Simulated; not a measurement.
# CH6FSi2: rigid scan of one bond length

How does the energy of CH6FSi2 change as one bond is stretched? Aim: a rigid scan of one bond length, for CH6FSi2, run from a script.

Computed with an electronic-structure code, driven from Python. Level of theory: B3LYP+D4/def2-SVP.

## Step 1: The system

Bond lengths: C1–Si2 1.815 Å, Si2–F3 1.580 Å, Si2–Si4 2.320 Å, C1–H5 1.151 Å, C1–H6 1.142 Å, C1–H7 1.080 Å, Si2–H8 1.443 Å, Si4–H9 1.490 Å, Si4–H10 1.412 Å. Angles (14 of 15 angles, heavy atoms first): C1–Si2–F3 107.5°, C1–Si2–Si4 108.1°, F3–Si2–Si4 109.5°, C1–Si2–H8 111.7°, F3–Si2–H8 107.6°, Si4–Si2–H8 112.2°, Si2–C1–H5 111.0°, Si2–C1–H6 111.7°, Si2–C1–H7 116.1°, Si2–Si4–H9 107.2°, Si2–Si4–H10 112.9°, H5–C1–H6 102.4°, H5–C1–H7 107.5°, H6–C1–H7 107.2°.

No structure file is read: the coordinates are typed or built in the script.

## Step 2: The code

File scan.py:

```python
'''Stretching a bond of CH6FSi2, the rest held rigid.'''

import warnings

import dft
import matplotlib.pyplot as plt
import numpy as np


def main() -> None:
    warnings.simplefilter('ignore', dft.DeckWarning)

    geometry_ang = [
        ('C', [0.0843, 1.3274, 0.1899]),
        ('Si', [-0.4077, -0.3367, 0.7226]),
        ('F', [0.3113, -0.6282, 2.0988]),
        ('Si', [0.3284, -1.8519, -0.8721]),
        ('H', [-0.4602, 1.6274, -0.7784]),
        ('H', [-0.2647, 2.1276, 0.9258]),
        ('H', [1.1411, 1.4816, 0.0288]),
        ('H', [-1.8311, -0.4261, 0.9451]),
        ('H', [-0.5189, -1.6632, -2.0835]),
        ('H', [1.7007, -1.7089, -1.1739]),
    ]
    mol = dft.Crystal.molecule()
    for symbol, xyz in geometry_ang:
        mol = mol.atom(symbol, xyz)

    symbols = [site.symbol for site in mol.cartesian_sites]
    start = np.array([site.position_ang for site in mol.cartesian_sites])
    axis = (start[2] - start[1]) / np.linalg.norm(start[2] - start[1])
    moving = [2]
    lengths, energies = [1.34, 1.45, 1.58, 1.74, 1.97, 2.37, 2.84, 3.48], []
    for length in lengths:
        xyz = start.copy()
        xyz[moving] += (length - np.linalg.norm(start[2] - start[1])) * axis
        point = dft.Crystal.molecule()
        for symbol, place in zip(symbols, xyz):
            point = point.atom(symbol, place.tolist())
        base = (
            point.calculation()
            .basis(gaussian='def2-SVP')
            .functional('b3lyp', dispersion='d4')
            .spin('collinear', total=1)  # spin-polarised run
        )
        rep = base.run(threads=1).report
        energies.append(rep['free_energy_ev'])
        print(f'r = {length:6.3f} A  E = {energies[-1]:.5f} eV  <S^2> = {abs(rep["mean_field"]["state"]["spin_squared"]):.3f}')

    print('energy above the lowest point (eV):', [round(e - min(energies), 3) for e in energies])
    plt.figure(figsize=(4.5, 3))
    plt.plot(lengths, np.array(energies) - min(energies), 'o-')
    plt.xlabel('bond length (A)')
    plt.ylabel('E - E(min) (eV)')
    plt.tight_layout()
    plt.savefig('scan.png', dpi=100)


if __name__ == '__main__':
    main()
```

## Step 3: The input behind the calls

The package turns the script's settings into the engine's input (first run):

```yaml
crystal:
  periodic: [false, false, false]
  atoms:
    - { symbol: C, position_ang: [0.0843, 1.3274, 0.1899] }
    - { symbol: Si, position_ang: [-0.4077, -0.3367, 0.7226] }
    - { symbol: F, position_ang: [0.2021508104315537, -0.5839482771082029, 1.8898832897300477] }
    - { symbol: Si, position_ang: [0.3284, -1.8519, -0.8721] }
    - { symbol: H, position_ang: [-0.4602, 1.6274, -0.7784] }
    - { symbol: H, position_ang: [-0.2647, 2.1276, 0.9258] }
    - { symbol: H, position_ang: [1.1411, 1.4816, 0.0288] }
    - { symbol: H, position_ang: [-1.8311, -0.4261, 0.9451] }
    - { symbol: H, position_ang: [-0.5189, -1.6632, -2.0835] }
    - { symbol: H, position_ang: [1.7007, -1.7089, -1.1739] }
basis:
  gaussian:
    orbitals: def2-SVP
hamiltonian:
  xc: b3lyp
  dispersion: d4
magnetization:
  spin_polarized: true
  initial_magnetization: 1.0
```

## Step 4: The run

The run is started by

```bash
$ python scan.py
```

The log of the run:

```text
r =  1.340 A  E = -19598.11233 eV  <S^2> = 0.752
r =  1.450 A  E = -19599.84662 eV  <S^2> = 0.752
r =  1.580 A  E = -19600.60190 eV  <S^2> = 0.752
r =  1.740 A  E = -19600.53521 eV  <S^2> = 0.752
r =  1.970 A  E = -19599.66114 eV  <S^2> = 0.753
r =  2.370 A  E = -19597.83879 eV  <S^2> = 0.753
r =  2.840 A  E = -19596.18461 eV  <S^2> = 0.912
r =  3.480 A  E = -19595.15404 eV  <S^2> = 1.342
energy above the lowest point (eV): [2.49, 0.755, 0.0, 0.067, 0.941, 2.763, 4.417, 5.448]
```

Wall time 35 s (1 thread of AMD EPYC 9R45 (Zen 5), shared host); peak memory 0.41 GiB.

## Step 5: Inputs of later runs

The engine's inputs for some of the other runs:

Run 3, against run 1:

```diff
@@ -6 +6 @@
-    - { symbol: F, position_ang: [0.2021508104315537, -0.5839482771082029, 1.8898832897300477] }
+    - { symbol: F, position_ang: [0.31137782125511554, -0.6282315506201198, 2.098948953562295] }
```

Run 5, against run 1:

```diff
@@ -6 +6 @@
-    - { symbol: F, position_ang: [0.2021508104315537, -0.5839482771082029, 1.8898832897300477] }
+    - { symbol: F, position_ang: [0.4888717138434035, -0.7001918700769848, 2.438680657289697] }
```

Run 7, against run 1:

```diff
@@ -6 +6 @@
-    - { symbol: F, position_ang: [0.2021508104315537, -0.5839482771082029, 1.8898832897300477] }
+    - { symbol: F, position_ang: [0.8848196280788152, -0.8607187365576837, 3.1965436886815937] }
```

## Step 6: What each run gave

One row for each of the 8 runs:

| run | distance (Å) | energy from run 3 (eV) | <S²> | SCF cycles | CPU time (s) |
| --- | --- | --- | --- | --- | --- |
| 1 | 1.34 | 2.4896 | 0.75 | 20 | 2.1 |
| 2 | 1.45 | 0.7553 | 0.75 | 17 | 2 |
| 3 | 1.58 | 0.0000 | 0.75 | 19 | 2 |
| 4 | 1.74 | 0.0667 | 0.75 | 18 | 2 |
| 5 | 1.97 | 0.9408 | 0.75 | 19 | 2 |
| 6 | 2.37 | 2.7631 | 0.75 | 22 | 2.3 |
| 7 | 2.84 | 4.4173 | 0.91 | 56 | 6 |
| 8 | 3.48 | 5.4479 | 1.34 | 113 | 16 |

## Step 7: Results

| quantity | value |
| --- | --- |
| runs compared | 8 |
| range of energy | 5.448 eV |
| lowest point, distance (Å) | 1.58 |

**Reading.** The lowest point, at 1.58, lies inside the range. The ends stand 2.49 and 5.45 eV above it. In CPU time, run 8 (distance 3.48) cost about 8.2 times as much as run 2 (distance 1.45). Caveats:
- The rest of the molecule is held rigid at a force-field or estimated start geometry, and the basis set is modest; single-reference methods fail as a bond breaks.
- The species is open-shell (spin multiplicity 2).
- b3lyp holds the VWN-RPA fit, as in Gaussian; the form of ORCA and Turbomole is b3lyp5.
